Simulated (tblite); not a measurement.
# GFN2-xTB run of C2H3OSb (SMILES C#C[O][SbH2])

Aim: the electronic atomisation energy of C2H3OSb at GFN2-xTB, from 5 runs. 

Program for the calculation: tblite 0.8.0.

19 further runs of the same task are left out: 19 set aside as unsound or not needed.

**1. Starting point**

The species is C2H3OSb (7 atoms), meant as a singlet with charge 0. As SMILES, `C#C[O][SbH2]`. Geometry: optimised at GFN2-xTB. This is one conformer, not always the lowest.

Bond lengths: C1–C2 1.200 Å, C2–O3 1.281 Å, O3–Sb4 2.031 Å, C1–H5 1.046 Å, Sb4–H6 1.708 Å, Sb4–H7 1.708 Å. Angles: C1–C2–O3 178.6°, C2–O3–Sb4 120.1°, C2–C1–H5 176.1°, O3–Sb4–H6 93.0°, O3–Sb4–H7 93.0°, H6–Sb4–H7 86.9°.

**2. The harmonic vibrations at GFN2-xTB**

The input, molecule.xyz:

```xyz
7
start geometry
C      1.820775     0.071493     0.330315
C      0.760947    -0.477158     0.453536
O     -0.356020    -1.086287     0.600833
Sb    -2.048679    -0.325063    -0.223510
H      2.772999     0.498001     0.262104
H     -1.681438     1.267535     0.272134
H     -1.268575     0.051479    -1.695412
```

The input, xtb_job.py:

```python
import json
import numpy as np
from tblite.interface import Calculator
from tblite.interface import symbols_to_numbers
from ase.data import atomic_masses

symbols = list(map(str, np.loadtxt("molecule.xyz", skiprows=2, usecols=0, dtype=str, ndmin=1)))
numbers = np.array(symbols_to_numbers(symbols))
positions = np.loadtxt("molecule.xyz", skiprows=2, usecols=(1, 2, 3), ndmin=2) / 0.5291772

xtb = Calculator("GFN2-xTB", numbers, positions, charge=0, uhf=0)
xtb.set("verbosity", 0)
xtb.set("accuracy", 0.01)
result = xtb.singlepoint()
h = 0.005  # bohr
n = positions.size
H, D = np.zeros((n, n)), np.zeros((n, 3))
for a in range(n):
    g, d = [], []
    for sign in (1, -1):
        x = positions.ravel().copy()
        x[a] += sign * h
        xtb.update(x.reshape(-1, 3))
        y = xtb.singlepoint()
        g.append(y.get('gradient').ravel())
        d.append(y.get('dipole'))
    H[a], D[a] = (g[0] - g[1]) / (2 * h), (d[0] - d[1]) / (2 * h)
mass = np.repeat(atomic_masses[numbers], 3)
H = (H + H.T) / 2 / np.sqrt(np.outer(mass, mass))
# project out translations and rotations
com = positions - atomic_masses[numbers] @ positions / atomic_masses[numbers].sum()
T = [np.tile(v, len(numbers)) for v in np.eye(3)] + [np.cross(com, v).ravel() for v in np.eye(3)]
U, sv, _ = np.linalg.svd((np.array(T) * np.sqrt(mass)).T)
Q = U[:, (sv > 1e-3 * sv.max()).sum():]
w, V = np.linalg.eigh(Q.T @ H @ Q)
freq = np.sign(w) * np.sqrt(np.abs(w)) * 5140.487
inten = (((Q @ V).T / np.sqrt(mass)) @ D) ** 2
inten = inten.sum(axis=1) * 974.88
print(f"E = {result.get('energy'):.8f} Eh, max gradient {np.abs(result.get('gradient')).max():.2e} Eh/bohr")
print("mode   frequency/cm^-1   IR/(km/mol)")
for i, (v, s) in enumerate(zip(freq, inten), 1):
    print(f"{i:4d} {v:14.2f} {s:14.3f}")
zpe = freq[freq > 0].sum() / 2 / 219474.63
print(f"imaginary modes: {(freq < -10).sum()}, zero-point energy {zpe:.6f} Eh = {zpe * 2625.4996:.4f} kJ/mol")
out = {k: np.asarray(result.get(k)).tolist() for k in ("energy", "gradient", "charges", "dipole", "orbital-energies", "orbital-occupations")}
out.update(symbols=symbols, positions=(positions * 0.529177210903).tolist(), frequencies=freq.tolist(), intensities=inten.tolist(), zpe=zpe)
json.dump(out, open("results.json", "w"))
```

Run with:

```
$ python xtb_job.py
```

The program printed:

```text
E = -12.01892400 Eh, max gradient 2.94e-05 Eh/bohr
mode   frequency/cm^-1   IR/(km/mol)
   1         107.99          5.681
   2         117.08          1.412
   3         278.60         30.232
   4         304.57         17.806
   5         404.98         93.836
   6         544.99         12.975
   7         574.30         41.330
   8         579.70          3.117
   9         643.21         30.840
  10         850.98        182.412
  11        1099.53        121.205
  12        1540.57        508.674
  13        1603.15        931.512
  14        2299.44         86.915
  15        3426.47         20.292
imaginary modes: 0, zero-point energy 0.032750 Eh = 85.9849 kJ/mol
```

Wall time 0.47 s (1 thread of Intel Xeon at 2.70GHz, shared host).

**3. The C atom: the energy at GFN2-xTB**

The input, job.py:

```python
# GFN2-xTB single point
import json
import numpy as np
from tblite.interface import Calculator

symbols = ["C"]
numbers = np.array([6])
positions = np.array([
    [0.000000, 0.000000, 0.000000],
]) / 0.529177210903

calc = Calculator("GFN2-xTB", numbers, positions, charge=0, uhf=2)
calc.set("accuracy", 0.1)
calc.add("spin-polarization", 1.0)
sp = calc.singlepoint()

print(f"Total energy: {sp.get('energy') * 627.5095:.8f} kcal/mol")
eps = np.atleast_2d(sp.get("orbital-energies")) * 27.211386
occ = np.atleast_2d(sp.get("orbital-occupations"))
filled = occ.sum(axis=0) if eps.shape[0] == 1 else occ[0]
homo = np.nonzero(filled > 0.5)[0].max()
print(f"HOMO {eps[0, homo]:.4f} eV")
if homo + 1 < eps.shape[1]:
    print(f"LUMO {eps[0, homo + 1]:.4f} eV, gap {eps[0, homo + 1] - eps[0, homo]:.4f} eV")
mu = sp.get("dipole") * 2.541746
print(f"Dipole moment: {np.linalg.norm(mu):.4f} D, components " + " ".join(f"{c:.4f}" for c in mu))
q = sp.get("charges")
print("Charges:", " ".join(f"{s}{i + 1}={c:+.4f}" for i, (s, c) in enumerate(zip(symbols, q))))
out = {k: np.asarray(sp.get(k)).tolist() for k in ("energy", "gradient", "charges", "dipole", "orbital-energies", "orbital-occupations")}
out.update(symbols=symbols, positions=(positions * 0.529177210903).tolist())
json.dump(out, open("results.json", "w"))
```

Run the same way, it converges to -1.83865 Eh (log not shown).

**4. The H atom: a single-point energy at GFN2-xTB**

The input, calc.py:

```python
"""GFN2-xTB single point with ASE"""
import json
import numpy as np
from ase import Atoms
from ase.units import Bohr
from tblite.ase import TBLite
from ase.units import Hartree
from ase.units import Debye

system = Atoms(["H"], positions=Bohr * np.array([
    [0.000000, 0.000000, 0.000000],
]))
start = system.get_positions()

system.calc = TBLite(
    method="GFN2-xTB",
    multiplicity=2,
    accuracy=0.1,
    spin_polarization=1.0,
    verbosity=0,
)
print(f"Potential energy: {system.get_potential_energy() / Hartree:.6f} Eh")
print(f"Dipole: {np.linalg.norm(system.get_dipole_moment()) / Debye:.4f} D")
print("Charges:", np.round(system.get_charges(), 4))
json.dump(dict(energy=system.get_potential_energy(), forces=system.get_forces().tolist(), dipole=system.get_dipole_moment().tolist(), charges=system.get_charges().tolist(),
               symbols=system.get_chemical_symbols(), start=start.tolist(), final=system.positions.tolist()), open("results.json", "w"))
```

Run with:

```
$ python calc.py
```

The program printed:

```text
Potential energy: -0.429295 Eh
Dipole: 0.0000 D
Charges: [0.]
```

Run time: 0.21 s. Hardware: 1 thread of Intel Xeon at 2.70GHz, shared host.

**5. The O atom: the energy at GFN2-xTB**

The input, molecule.xyz:

```xyz
1

O      0.000000     0.000000     0.000000
```

The input, script.py:

```python
import json
import numpy as np
from tblite.interface import Calculator
from tblite.interface import symbols_to_numbers

symbols = list(map(str, np.loadtxt("molecule.xyz", skiprows=2, usecols=0, dtype=str, ndmin=1)))
numbers = np.array(symbols_to_numbers(symbols))
positions = np.loadtxt("molecule.xyz", skiprows=2, usecols=(1, 2, 3), ndmin=2) / 0.5291772

calculator = Calculator("GFN2-xTB", numbers, positions, charge=0, uhf=2)
calculator.set("accuracy", 0.1)
calculator.add("spin-polarization", 1.0)
wfn = calculator.singlepoint()

print(f"E(total): {wfn.get('energy'):.8f} Eh")
eps = np.atleast_2d(wfn.get("orbital-energies")) * 27.211386
occ = np.atleast_2d(wfn.get("orbital-occupations"))
filled = occ.sum(axis=0) if eps.shape[0] == 1 else occ[0]
homo = np.nonzero(filled > 0.5)[0].max()
print(f"HOMO {eps[0, homo]:.4f} eV")
if homo + 1 < eps.shape[1]:
    print(f"LUMO {eps[0, homo + 1]:.4f} eV, gap {eps[0, homo + 1] - eps[0, homo]:.4f} eV")
mu = wfn.get("dipole") * 2.541746
print(f"dipole: {np.linalg.norm(mu):.4f} D, components " + " ".join(f"{c:.4f}" for c in mu))
q = wfn.get("charges")
print("Charges:", " ".join(f"{s}{i + 1}={c:+.4f}" for i, (s, c) in enumerate(zip(symbols, q))))
out = {k: np.asarray(wfn.get(k)).tolist() for k in ("energy", "gradient", "charges", "dipole", "orbital-energies", "orbital-occupations")}
out.update(symbols=symbols, positions=(positions * 0.529177210903).tolist())
json.dump(out, open("results.json", "w"))
```

Run the same way, it converges to -3.82331 Eh (log not shown).

**6. The Sb atom: the energy at GFN2-xTB**

The input, calc.py:

```python
"""GFN2-xTB single point"""
import json
import numpy as np
from tblite.interface import Calculator

symbols = ["Sb"]
numbers = np.array([51])
positions = np.array([  # bohr
    [0.000000, 0.000000, 0.000000],
])

calculator = Calculator("GFN2-xTB", numbers, positions, charge=0, uhf=3)
calculator.set("verbosity", 0)
calculator.set("accuracy", 0.1)
calculator.add("spin-polarization", 1.0)
res = calculator.singlepoint()

print(f"Energy: {res.get('energy'):.8f} Eh")
eps = np.atleast_2d(res.get("orbital-energies")) * 27.211386
occ = np.atleast_2d(res.get("orbital-occupations"))
filled = occ.sum(axis=0) if eps.shape[0] == 1 else occ[0]
homo = np.nonzero(filled > 0.5)[0].max()
print(f"HOMO {eps[0, homo]:.4f} eV")
if homo + 1 < eps.shape[1]:
    print(f"LUMO {eps[0, homo + 1]:.4f} eV, gap {eps[0, homo + 1] - eps[0, homo]:.4f} eV")
mu = res.get("dipole") * 2.541746
print(f"Dipole moment: {np.linalg.norm(mu):.4f} D, components " + " ".join(f"{c:.4f}" for c in mu))
q = res.get("charges")
print("Charges:", " ".join(f"{s}{i + 1}={c:+.4f}" for i, (s, c) in enumerate(zip(symbols, q))))
out = {k: np.asarray(res.get(k)).tolist() for k in ("energy", "gradient", "charges", "dipole", "orbital-energies", "orbital-occupations")}
out.update(symbols=symbols, positions=(positions * 0.529177210903).tolist())
json.dump(out, open("results.json", "w"))
```

Run the same way, it converges to -2.21291 Eh (log not shown).

**7. What came out**

At GFN2-xTB:

```
                                      quantity         value
                        molecule: total energy  -12.01892 Eh
                       molecule: dipole moment        2.69 D
                         molecule: HOMO energy     -10.18 eV
                         molecule: LUMO energy      -6.53 eV
                       molecule: HOMO–LUMO gap       3.65 eV
            molecule: largest force on an atom    0.002 eV/Å
          molecule: lowest harmonic wavenumber      108 cm⁻¹
         molecule: highest harmonic wavenumber     3426 cm⁻¹
                   molecule: zero-point energy   86.0 kJ/mol
                          C atom: total energy   -1.83865 Eh
                         C atom: dipole moment        0.00 D
 C atom: HOMO energy (as the program lists it)     -14.11 eV
              C atom: largest force on an atom    0.000 eV/Å
                          H atom: total energy   -0.42930 Eh
                         H atom: dipole moment        0.00 D
              H atom: largest force on an atom    0.000 eV/Å
                          O atom: total energy   -3.82331 Eh
                         O atom: dipole moment        0.00 D
 O atom: HOMO energy (as the program lists it)     -17.02 eV
              O atom: largest force on an atom    0.000 eV/Å
                         Sb atom: total energy   -2.21291 Eh
                        Sb atom: dipole moment        0.00 D
Sb atom: HOMO energy (as the program lists it)      -8.30 eV
Sb atom: LUMO energy (as the program lists it)       0.20 eV
             Sb atom: largest force on an atom    0.000 eV/Å
                 electronic atomisation energy     27.688 eV
```

In words: Taking the molecule apart into free atoms costs 27.69 eV (639 kcal/mol), before zero-point energy and without spin-orbit coupling. Tight-binding and semi-empirical models aren't fitted to free atoms, so this value can be far from the true one. All 15 modes (molecule) are real, so the shape is a minimum at this level.
